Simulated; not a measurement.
# ReSe3: a trial structure relaxed

Where does this trial cell of ReSe3 go when cell and atoms are let free?

Method: DFT PBE, scalar-relativistic, plane waves, PAW.

## 1. The system as given

Symmetry: Im-3m, No. 229, cubic system. The conventional cell has a = 6.123 Å, b = 6.123 Å, c = 6.123 Å, α = 90.00°, β = 90.00°, γ = 90.00°. Re (site symmetry m-3m) is surrounded by 6 Se at 3.06 Å. Se (site symmetry 4/mmm) is surrounded by 2 Re at 3.06 Å and 4 Se at 3.06 Å.

As a file:

```cif
data_structure
_symmetry_space_group_name_H-M 'P 1'
_symmetry_Int_Tables_number 1
_cell_length_a 5.3030
_cell_length_b 5.3030
_cell_length_c 5.3030
_cell_angle_alpha 109.471
_cell_angle_beta 109.471
_cell_angle_gamma 109.471
_cell_volume 114.80
loop_
_atom_site_label
_atom_site_type_symbol
_atom_site_fract_x
_atom_site_fract_y
_atom_site_fract_z
_atom_site_occupancy
Re1 Re 0.00000 0.00000 0.00000 1
Se1 Se 0.00000 0.50000 0.50000 1
Se2 Se 0.50000 0.00000 0.50000 1
Se3 Se 0.50000 0.50000 0.00000 1
```

The cell is invented: random cell by space group and Wyckoff sites (Im-3m, No. 229). The dimensions are guesses.

## 2. The guess as it stands, on a coarse mesh

input.yaml

```yaml
crystal:
  lattice:
    - [-3.06169797, 3.06169797, 3.06169797]
    - [3.06169797, -3.06169797, 3.06169797]
    - [3.06169797, 3.06169797, -3.06169797]
  atoms:
    - { symbol: Re, position: [0.0, 0.0, 0.0], spin: 1.0 }
    - { symbol: Se, position: [0.0, 0.5, 0.5] }
    - { symbol: Se, position: [0.5, 0.0, 0.5] }
    - { symbol: Se, position: [0.5, 0.5, 0.0] }
basis:
  ecutwfc: 420
kpoints:
  mp_grid: { grid: [4, 4, 4] }
hamiltonian:
  xc: pbe
scf:
  occupations: { method: gaussian, width: 0.1 }
  lower_state_search: "off"
output:
  forces: true
  stress: true
  eigenvalues: true
  populations: true
magnetization:
  spin_polarized: true
```

Command:

```sh
> dft run input.yaml --threads 1 --pin off --max-ram 2048MiB --backend cpu --events-out ev --progress --plain --runs-dir out
```

Output, shortened:

```text
[...]
SCF converged after 18 iterations
Magnetization: 3.6834 μB (33.3417 up, 29.6583 down)
Absolute magnetization: 4.6858 μB (∫|ρ↑−ρ↓|, with the PAW one-centre terms)
Spin contamination: 0.5465 ħ² per cell (⟨S²⟩ above its minimum at these occupations)
Per-site moments (μB) at R_I (Å): [(3.5276137079905787, 1.262950412625), (-0.147014158044385, 1.262950412625), (-0.1470141580443851, 1.262950412625), (-0.14701415804438472, 1.262950412625)]
Free energy (F): -27270.034131 eV
[...]
E sigma→0 (E₀):  -27270.020250 eV
Entropy (-TS):   -0.027762 eV (-6.940 meV/atom)
Fermi energy:    7.828223 eV
[...]
--- Forces (eV/Å), atoms counted from 1 ---
  atom   1  Re    -0.00000000     0.00000000     0.00000000
  atom   2  Se     0.00000000    -0.00000000     0.00000000
  atom   3  Se     0.00000000    -0.00000000     0.00000000
  atom   4  Se     0.00000000    -0.00000000     0.00000000
[...]
--- Stress (GPa, compression-positive) ---
      -11.223273      -0.000000      -0.000000
        0.000000     -11.223273      -0.000000
       -0.000000       0.000000     -11.223273
  P = ⅓ Tr σ = -11.2233 GPa (-112.233 kbar)
--- Band table (eV; the first three rows and the last of 16) ---
[...]
--- Löwdin populations: 4 sites ---
  site symbol       q [e]    m [muB]
     0     Re     14.2179     4.1679
     1     Se     16.2045    -0.1816
     2     Se     16.2045    -0.1816
     3     Se     16.2045    -0.1816
  spilling = 0.002675 (of n_electrons = 63.000000)
```

It took 4.3 s on 1 thread of Intel Xeon 6975P-C (Granite Rapids), shared host; peak memory 0.44 GiB.

Per atom:

| atom | moment in the atom's sphere (μB) | Löwdin electrons |
| --- | --- | --- |
| Re1 | 3.53 | 14.22 |
| Se2 | -0.15 | 16.20 |
| Se3 | -0.15 | 16.20 |
| Se4 | -0.15 | 16.20 |

The Löwdin counts miss 0.17 of the 63 electrons, which the atomic orbitals do not span, so they are no charges.

Read-out: pressure -11.2 GPa, largest force 0.00 eV/Å, gap on this mesh none (metal). A guess like this is first relaxed loosely on the coarse mesh.

## 3. Rough relaxation on the coarse mesh

Edit input.yaml of step 2 so:

```diff
@@ -26 +26,6 @@
   spin_polarized: true
+relax:
+  adjacent_minimum: "off"
+  f_tol: 0.04
+  max_steps: 70
+  cell: { stress_tol: 0.4 }
```

Command:

```sh
> dft run input.yaml --threads 1 --pin off --max-ram 2048MiB --backend cpu --events-out ev --progress --plain --runs-dir out
```

Output:

```text
Warning: RAYON_NUM_THREADS=1 ignored (pool sized by the plan → 1); use --threads N
Engine: dft, x86_64-unknown-linux-gnu
Pseudopotentials: kind: paw
Pseudopotential: Re, paw, valence charge 15, recommended cutoff 420 eV (normal), Re.paw
Pseudopotential: Se, paw, valence charge 16, recommended cutoff 420 eV (normal), Se.paw
Functional definition: PBE
  parameter kappa = 0.804
  parameter beta = 0.06672455060314922
  exchange = pbe_x(kappa = kappa, mu = beta*pi^2/3)
  correlation = pbe_c(beta = beta)
Crystal: 4 atoms, lattice volume = 114.801 Å³
Basis set: ecut = 420 eV, 2243 PW (Γ), exchange–correlation on 72×72×72 points (8 copies of the dense FFT grid, shifted against one another)
Bands: 39, of which v1, the nominal top of the filled ones, is band 32 counted from 1 (31 counted from 0)
Symmetry: 48 space group operations
Space group: Im-3m (ITA 229), of the structure as read, at distance tolerance 4.9e-5 Å
Magnetic group: BNS 229.140 (UNI 1642), of the structure as read, at distance tolerance 4.9e-5 Å
k-points: 8 of 64
Non-local potential: Re, projectors of the file, l = 0: 3, l = 1: 2, l = 2: 2, l = 3: 1
Non-local potential: Se, projectors of the file, l = 0: 2, l = 1: 2, l = 2: 3, l = 3: 1
PAW form: soft (Blöchl's): semilocal exchange-correlation on the pseudo side does not see the compensation charge
PAW one-centre angular grid: Re, 590 points (default); XC on 64 Gauss nodes
PAW one-centre angular grid: Se, 590 points (default); XC on 64 Gauss nodes
Initial density: superposition of atomic densities (chi_scale 0.1, normalization cell, long waves kept (reshape's long-wave potential 0.00 eV rms))
Starting moments: Σ|m| = 1 μB on 1 of 4 sites
Initial wavefunctions: pseudopotential atomic-orbital guess
Functional: x = pbe(κ = 0.804, μ = 0.2195149727645171), c = pbe(β = 0.06672455060314922)
SCF iter   1: F=—  HF=-27272.910393 eV  |F-HF|=—  |Δ(HF+E_count)|=         —  Δρ=6.52e-2 (↑4.41e-2 ↓6.52e-2)  dr2=3.88e1  dr2_m=2.66e-1  M=0.106 μB ∫|m|=0.482 μB  β_m=0.30  ethr=3.10e-3  ⟨swp⟩=5.6  Hψ=2085  notcnv=0
preconditioner: auto → Kerker (q_TF=auto, 2.469 Å⁻¹)  [metal: Δε(μ)=0.020 eV  Ē_g=7.092 eV  σ=0.100 eV  W_gap=0.11  n_scr=18 (ndim 8)  ℏωp=17.3 eV  f_vac=0.025  D(μ)=3.77/eV (n_scr^D=18)]
spin=Collinear: Kerker preconditioning applied to the charge; magnetization (m = ρ↑ − ρ↓) channel mixes plain (no charge-response kernel on spin).
SCF iter   2: F=—  HF=-27269.591204 eV  |F-HF|=—  |Δ(HF+E_count)|=    3.32e0  Δρ=1.61e-2 (↑1.61e-2 ↓1.16e-2)  dr2=6.14e-1  dr2_m=7.98e-2  M=1.277 μB ∫|m|=1.329 μB  β_m=1.00  ethr=3.10e-3  ⟨swp⟩=3.2  Hψ=1086  notcnv=0  defer=28
SCF iter   3: F=—  HF=-27269.669974 eV  |F-HF|=—  |Δ(HF+E_count)|=   7.88e-2  Δρ=1.27e-2 (↑1.15e-2 ↓1.27e-2)  dr2=2.60e-1  dr2_m=7.77e-2  M=1.638 μB ∫|m|=1.995 μB  β_m=1.00  ethr=9.74e-4  ⟨swp⟩=2.1  Hψ=812  notcnv=0  defer=26
SCF iter   4: F=—  HF=-27269.713701 eV  |F-HF|=—  |Δ(HF+E_count)|=   4.37e-2  Δρ=8.96e-3 (↑8.96e-3 ↓8.42e-3)  dr2=6.44e-3  dr2_m=7.68e-2  M=1.988 μB ∫|m|=2.736 μB  β_m=1.00  ethr=4.13e-4  ⟨swp⟩=2.5  Hψ=1060  notcnv=0  defer=26
SCF iter   5: F=—  HF=-27269.812317 eV  |F-HF|=—  |Δ(HF+E_count)|=   9.86e-2  Δρ=1.01e-2 (↑3.14e-3 ↓1.01e-2)  dr2=2.06e-1  dr2_m=4.30e-2  M=2.106 μB ∫|m|=3.425 μB  β_m=1.00  ethr=1.02e-5  ⟨swp⟩=2.2  Hψ=1282  notcnv=0  defer=20
SCF iter   6: F=—  HF=-27269.932743 eV  |F-HF|=—  |Δ(HF+E_count)|=   1.20e-1  Δρ=1.07e-2 (↑8.07e-3 ↓1.07e-2)  dr2=1.11e0  dr2_m=8.10e-3  M=2.389 μB ∫|m|=3.103 μB  β_m=1.00  ethr=1.02e-5  ⟨swp⟩=2.8  Hψ=1370  notcnv=0  defer=19
SCF iter   7: F=—  HF=-27269.839957 eV  |F-HF|=—  |Δ(HF+E_count)|=   9.28e-2  Δρ=6.34e-3 (↑4.76e-3 ↓6.34e-3)  dr2=2.10e-2  dr2_m=2.97e-2  M=2.418 μB ∫|m|=3.599 μB  β_m=1.00  ethr=1.02e-5  ⟨swp⟩=2.4  Hψ=1297  notcnv=0  defer=22
SCF iter   8: F=—  HF=-27269.943714 eV  |F-HF|=—  |Δ(HF+E_count)|=   1.04e-1  Δρ=1.52e-2 (↑4.92e-3 ↓1.52e-2)  dr2=7.06e-1  dr2_m=7.53e-2  M=2.839 μB ∫|m|=4.398 μB  β_m=1.00  ethr=1.02e-5  ⟨swp⟩=2.2  Hψ=1190  notcnv=0  defer=22
SCF iter   9: F=—  HF=-27270.040412 eV  |F-HF|=—  |Δ(HF+E_count)|=   9.67e-2  Δρ=1.24e-2 (↑7.59e-3 ↓1.24e-2)  dr2=6.89e-1  dr2_m=3.10e-2  M=3.176 μB ∫|m|=4.817 μB  β_m=1.00  ethr=1.02e-5  ⟨swp⟩=2.1  Hψ=1182  notcnv=0  defer=22
SCF iter  10: F=—  HF=-27270.054905 eV  |F-HF|=—  |Δ(HF+E_count)|=   1.45e-2  Δρ=8.06e-3 (↑6.78e-3 ↓8.06e-3)  dr2=4.13e-1  dr2_m=7.69e-3  M=3.415 μB ∫|m|=4.926 μB  β_m=1.00  ethr=1.02e-5  ⟨swp⟩=2.1  Hψ=1214  notcnv=0  defer=19
SCF iter  11: F=—  HF=-27270.067298 eV  |F-HF|=—  |Δ(HF+E_count)|=   1.24e-2  Δρ=7.04e-3 (↑6.93e-3 ↓7.04e-3)  dr2=3.76e-1  dr2_m=1.57e-3  M=3.487 μB ∫|m|=4.958 μB  β_m=0.30  ethr=1.02e-5  ⟨swp⟩=1.9  Hψ=733  notcnv=0  defer=19
Mixer restart at iter 11: flushing history
spin-set hold released at iteration 11 (site moments contracting): the magnetisation degrees of freedom join the quasi-Newton model from the next iteration; the mixer history was flushed
SCF iter  12: F=—  HF=-27270.035860 eV  |F-HF|=—  |Δ(HF+E_count)|=   3.14e-2  Δρ=5.15e-3 (↑5.15e-3 ↓3.68e-3)  dr2=9.01e-2  dr2_m=1.74e-3  M=3.531 μB ∫|m|=4.846 μB  β_m=0.46  ethr=1.02e-5  ⟨swp⟩=2.9  Hψ=1157  notcnv=0  defer=19
SCF iter  13: F=—  HF=-27270.032033 eV  |F-HF|=—  |Δ(HF+E_count)|=   3.83e-3  Δρ=2.50e-3 (↑2.50e-3 ↓1.62e-3)  dr2=8.78e-3  dr2_m=1.13e-3  M=3.595 μB ∫|m|=4.740 μB  β_m=0.69  ethr=1.02e-5  ⟨swp⟩=2.0  Hψ=807  notcnv=0  defer=18
SCF iter  14: F=—  HF=-27270.033630 eV  |F-HF|=—  |Δ(HF+E_count)|=   1.60e-3  Δρ=3.88e-4 (↑3.24e-4 ↓3.88e-4)  dr2=3.98e-4  dr2_m=4.77e-5  M=3.647 μB ∫|m|=4.707 μB  β_m=0.71  ethr=1.02e-5  ⟨swp⟩=2.1  Hψ=877  notcnv=0  defer=18
SCF iter  15: F=—  HF=-27270.033951 eV  |F-HF|=—  |Δ(HF+E_count)|=   3.21e-4  Δρ=1.99e-4 (↑1.66e-4 ↓1.99e-4)  dr2=9.96e-5  dr2_m=1.58e-5  M=3.662 μB ∫|m|=4.704 μB  β_m=0.83  ethr=6.31e-7  ⟨swp⟩=2.0  Hψ=971  notcnv=0  defer=18
SCF iter  16: F=—  HF=-27270.034112 eV  |F-HF|=—  |Δ(HF+E_count)|=   1.61e-4  Δρ=6.35e-5 (↑6.35e-5 ↓5.68e-5)  dr2=3.66e-6  dr2_m=2.93e-6  M=3.677 μB ∫|m|=4.704 μB  β_m=0.91  ethr=1.58e-7  ⟨swp⟩=2.4  Hψ=984  notcnv=0  defer=20
SCF iter  17: F=—  HF=-27270.034129 eV  |F-HF|=—  |Δ(HF+E_count)|=   1.76e-5  Δρ=3.73e-5 (↑1.49e-5 ↓3.73e-5)  dr2=2.36e-6  dr2_m=5.74e-7  M=3.682 μB ∫|m|=4.707 μB  β_m=0.96  ethr=5.82e-9  ⟨swp⟩=2.2  Hψ=1004  notcnv=0  defer=20
SCF iter  18: F=-27270.034131 eV  HF=-27270.034131 eV  |F-HF|=6.50e-8  |Δ(HF+E_count)|=   1.34e-6  Δρ=4.26e-6 (↑3.82e-6 ↓4.26e-6)  dr2=4.36e-8  dr2_m=8.50e-9  M=3.683 μB ∫|m|=4.708 μB  ethr=1.59e-10  ⟨swp⟩=7.4  Hψ=2555  notcnv=0
SCF 1 converged in 18 iterations: F = -27270.034131 eV  dr2 = 4.36e-8
relax step   1: F+E_penalty+E_count = -27270.03413086 eV  Δ(F+E_penalty+E_count) = +0.000e0 eV  max|allowed force component| = 3.699e-29 eV/Å  Δτ_max = 0.0000 Å  P = -11.223 GPa  Ω = 114.801 Å³  (18 SCF iters, dr2 threshold 1.00e-7 eV, accepted)
[... from here on, the SCF cycles and remarks between the steps are left out ...]
relax step   2: F+E_penalty+E_count = -27271.24718337 eV  Δ(F+E_penalty+E_count) = -1.213e0 eV  max|allowed force component| = 1.042e-30 eV/Å  Δτ_max = 0.0000 Å  P = -13.285 GPa  Ω = 98.749 Å³  energy of the carried Pulay correction = +2.123e-3 eV  (12 SCF iters, dr2 threshold 4.00e-7 eV, accepted)
relax step   3: F+E_penalty+E_count = -27272.30655683 eV  Δ(F+E_penalty+E_count) = -1.059e0 eV  max|allowed force component| = 2.414e-29 eV/Å  Δτ_max = 0.0000 Å  P = -8.348 GPa  Ω = 84.329 Å³  energy of the carried Pulay correction = +4.323e-3 eV  (9 SCF iters, dr2 threshold 4.00e-7 eV, accepted)
relax step   4: F+E_penalty+E_count = -27272.48638183 eV  Δ(F+E_penalty+E_count) = -1.798e-1 eV  max|allowed force component| = 9.582e-30 eV/Å  Δτ_max = 0.0000 Å  P = +6.339 GPa  Ω = 71.385 Å³  energy of the carried Pulay correction = +6.588e-3 eV  (12 SCF iters, dr2 threshold 4.00e-7 eV, accepted)
relax step   5: F+E_penalty+E_count = -27272.55334145 eV  Δ(F+E_penalty+E_count) = -6.696e-2 eV  max|allowed force component| = 5.859e-29 eV/Å  Δτ_max = 0.0000 Å  P = -1.339 GPa  Ω = 76.449 Å³  energy of the carried Pulay correction = +5.666e-3 eV  (15 SCF iters, dr2 threshold 4.00e-7 eV, accepted)
relax step   6: F+E_penalty+E_count = -27272.55838023 eV  Δ(F+E_penalty+E_count) = -5.039e-3 eV  max|allowed force component| = 1.294e-29 eV/Å  Δτ_max = 0.0000 Å  P = -0.119 GPa  Ω = 75.409 Å³  energy of the carried Pulay correction = +5.851e-3 eV  (8 SCF iters, dr2 threshold 4.00e-7 eV, accepted)
relax step   7: F+E_penalty+E_count = -27272.55388204 eV  Δ(F+E_penalty+E_count) = +4.498e-3 eV  max|allowed force component| = 5.033e-30 eV/Å  Δτ_max = 0.0000 Å  P = -0.126 GPa  Ω = 75.409 Å³  stress off target by 1.26e-1 GPa  SCF on the basis re-selected at this cell (its energy is not comparable with the rows above)  (6 SCF iters)
basis re-selected at this cell: Δ(F+E_penalty+E_count) = +4.498e-3 eV, ΔP = -0.007 GPa vs the last step (what re-selecting the basis moved, of the pressure what is left beyond the Pulay correction that the steps carried, after the strain that the cell walked since its last selection, with what the two solves' SCF thresholds leave and, on support functions, any second-order correction that the steps lacked; it is no measure of the basis error at this ecutwfc). The dense FFT grid was sized anew with the basis: this SCF ran on 32×32×32 points, the steps before it on 36×36×36, so part of this shift can come from that change (see relax.cell in the input reference). This SCF's stress stands 1.26e-1 GPa from its target on what of the cell is left free (relax.cell.stress_tol is 4.00e-1 GPa) and its largest allowed force component is 5.03e-30 eV/Å (relax.f_tol is 4.00e-2 eV/Å): within both
SCF converged after 6 iterations
Magnetization: 1.2766 μB (32.1383 up, 30.8617 down)
Absolute magnetization: 1.3524 μB (∫|ρ↑−ρ↓|, with the PAW one-centre terms)
Spin contamination: 0.0167 ħ² per cell (⟨S²⟩ above its minimum at these occupations)
Per-site moments (μB) at R_I (Å): [(0.9155214204115685, 1.0978541690157129), (0.023188844005718107, 1.0978541690157129), (0.02318884400571785, 1.0978541690157129), (0.023188844005718332, 1.0978541690157129)]
Free energy (F): -27272.553882 eV
Harris-Foulkes:  -27272.553882 eV  (|F-HF|=7.28e-12)
Internal energy: -27272.532023 eV  (E = F + TS)
E sigma→0 (E₀):  -27272.542953 eV
Entropy (-TS):   -0.021859 eV (-5.465 meV/atom)
Fermi energy:    14.391820 eV
--- Per-component energies (eV) ---
  E_band       = -1128.194428
  E_kinetic    = 894.071787
  E_local      = -7211.867483  (includes V_loc(G=0)·N_el)
  E_nonlocal   = -1727.377310
  E_hartree    = 3503.737032
  E_xc         = -713.809934
  E_vxc        = -595.630245  (∫ρ·V_xc dr)
  E_paw        = -14398.278088  (= ΣΔE_a)
  E_vpaw       = 505.136164  (= ΣTr[D̂ρ^β])
  E_aug_tail   = -0.001890  (compensation charges beyond the density's cutoff)
  E_ewald      = -7619.006137
  E_smearing   = -0.021859  (= −TS)
  E_closure    = -0.000000  (closes the sum)
  Σ components = -27272.553882   (vs F -27272.553882, Δ=0.00e0)
--- Forces (eV/Å), atoms counted from 1 ---
  atom   1  Re    -0.00000000     0.00000000     0.00000000
  atom   2  Se     0.00000000    -0.00000000    -0.00000000
  atom   3  Se     0.00000000     0.00000000     0.00000000
  atom   4  Se     0.00000000    -0.00000000     0.00000000
  max |Σ_I F_I| component: 4.37e-30 eV/Å
--- Stress (GPa, compression-positive) ---
       -0.125676      -0.000000       0.000000
       -0.000000      -0.125676       0.000000
        0.000000       0.000000      -0.125676
  P = ⅓ Tr σ = -0.1257 GPa (-1.257 kbar)
--- Band table (eV; the first three rows and the last of 16) ---
  k-point 0 ↑: bands = ["-65.2869", "-34.8084", "-34.8084", "-34.7881", "-34.7881", "-34.7881", "-34.7519", "-34.6943", "-34.6943", "-34.6943", "-34.6930", "-34.6930", "-34.6930", "-34.6839", "-34.6644", "-34.6644", "-27.3153", "-27.3153", "-27.3153", "-2.7281", "1.8812", "1.8812", "8.0027", "8.0027", "8.0027", "10.8003", "10.8003", "10.8003", "12.2209", "12.2209", "12.2209", "13.8659", "13.8659", "14.6229", "17.4703", "17.4703", "17.4703", "20.4109", "20.4109"]
[... 3 lines left out ...]
--- Relaxed structure (6 steps of the walk, 6 accepted, 1 SCFs on fresh bases) ---
  F+E_penalty+E_count = -27272.55388204 eV   max|allowed force component| = 5.033e-30 eV/Å   (the final SCF, on the basis selected at the relaxed cell)
  cell:  # Å, volume = 75.4088 Å³
    - [-2.661464652159304, 2.661464652159304, 2.661464652159304]
    - [2.661464652159304, -2.661464652159304, 2.661464652159304]
    - [2.661464652159304, 2.661464652159304, -2.661464652159304]
  atoms:
    - { symbol: Re, position: [-2.2540593602011457e-34, 1.7560695015518128e-33, 1.4887275774348802e-33] }
    - { symbol: Se, position: [3.0809508503165104e-34, 0.5, 0.5] }
    - { symbol: Se, position: [0.5, -5.135959976410935e-34, 0.5] }
    - { symbol: Se, position: [0.5, 0.5, -5.624158167479628e-34] }
--- Löwdin populations: 4 sites ---
  site symbol       q [e]    m [muB]
     0     Re     14.8791     1.2036
     1     Se     15.9371     0.0175
     2     Se     15.9371     0.0175
     3     Se     15.9371     0.0175
  spilling = 0.004913 (of n_electrons = 63.000000)
```

Run time: 21 s. Hardware: 1 thread of Intel Xeon 6975P-C (Granite Rapids), shared host; peak memory 0.47 GiB.

Relaxation path:

| step | energy from step 1 (eV/cell) | largest force component (eV/Å) | pressure (GPa) | volume (Å³) |
| --- | --- | --- | --- | --- |
| 1 | 0.0000 | 0.0000 | -11.22 | 114.80 |
| 2 | -1.2131 | 0.0000 | -13.28 | 98.75 |
| 3 | -2.2724 | 0.0000 | -8.35 | 84.33 |
| 4 | -2.4523 | 0.0000 | 6.34 | 71.39 |
| 5 | -2.5192 | 0.0000 | -1.34 | 76.45 |
| 6 | -2.5242 | 0.0000 | -0.12 | 75.41 |
| 7 | -2.5198 | 0.0000 | -0.13 | 75.41 |

Step 1 is the start. Step 7 repeats the geometry before it on a plane-wave basis chosen anew for that cell, so its energy need not be comparable with the rows above.

Lengths and angles in the start's conventional setting:

|  | before | after | change |
| --- | --- | --- | --- |
| a (Å) | 6.123 | 5.323 | -13.1 % |
| b (Å) | 6.123 | 5.323 | -13.1 % |
| c (Å) | 6.123 | 5.323 | -13.1 % |
| volume (Å³/atom) | 28.70 | 18.85 | -34.3 % |
| shortest distance (Å) | 3.062 | 2.661 | -13.1 % |
| space group (0.01 Å) | Im-3m | Im-3m | same |

Forces and stress were held to the start's 48 operations: a distortion of lower symmetry was not tested.

Site by site:

| atom | moment in the atom's sphere (μB) | Löwdin electrons |
| --- | --- | --- |
| Re1 | 0.92 | 14.88 |
| Se2 | 0.02 | 15.94 |
| Se3 | 0.02 | 15.94 |
| Se4 | 0.02 | 15.94 |

The Löwdin counts miss 0.31 of the 63 electrons, which the atomic orbitals do not span, so they are no charges.

[end of part 1 of 2]
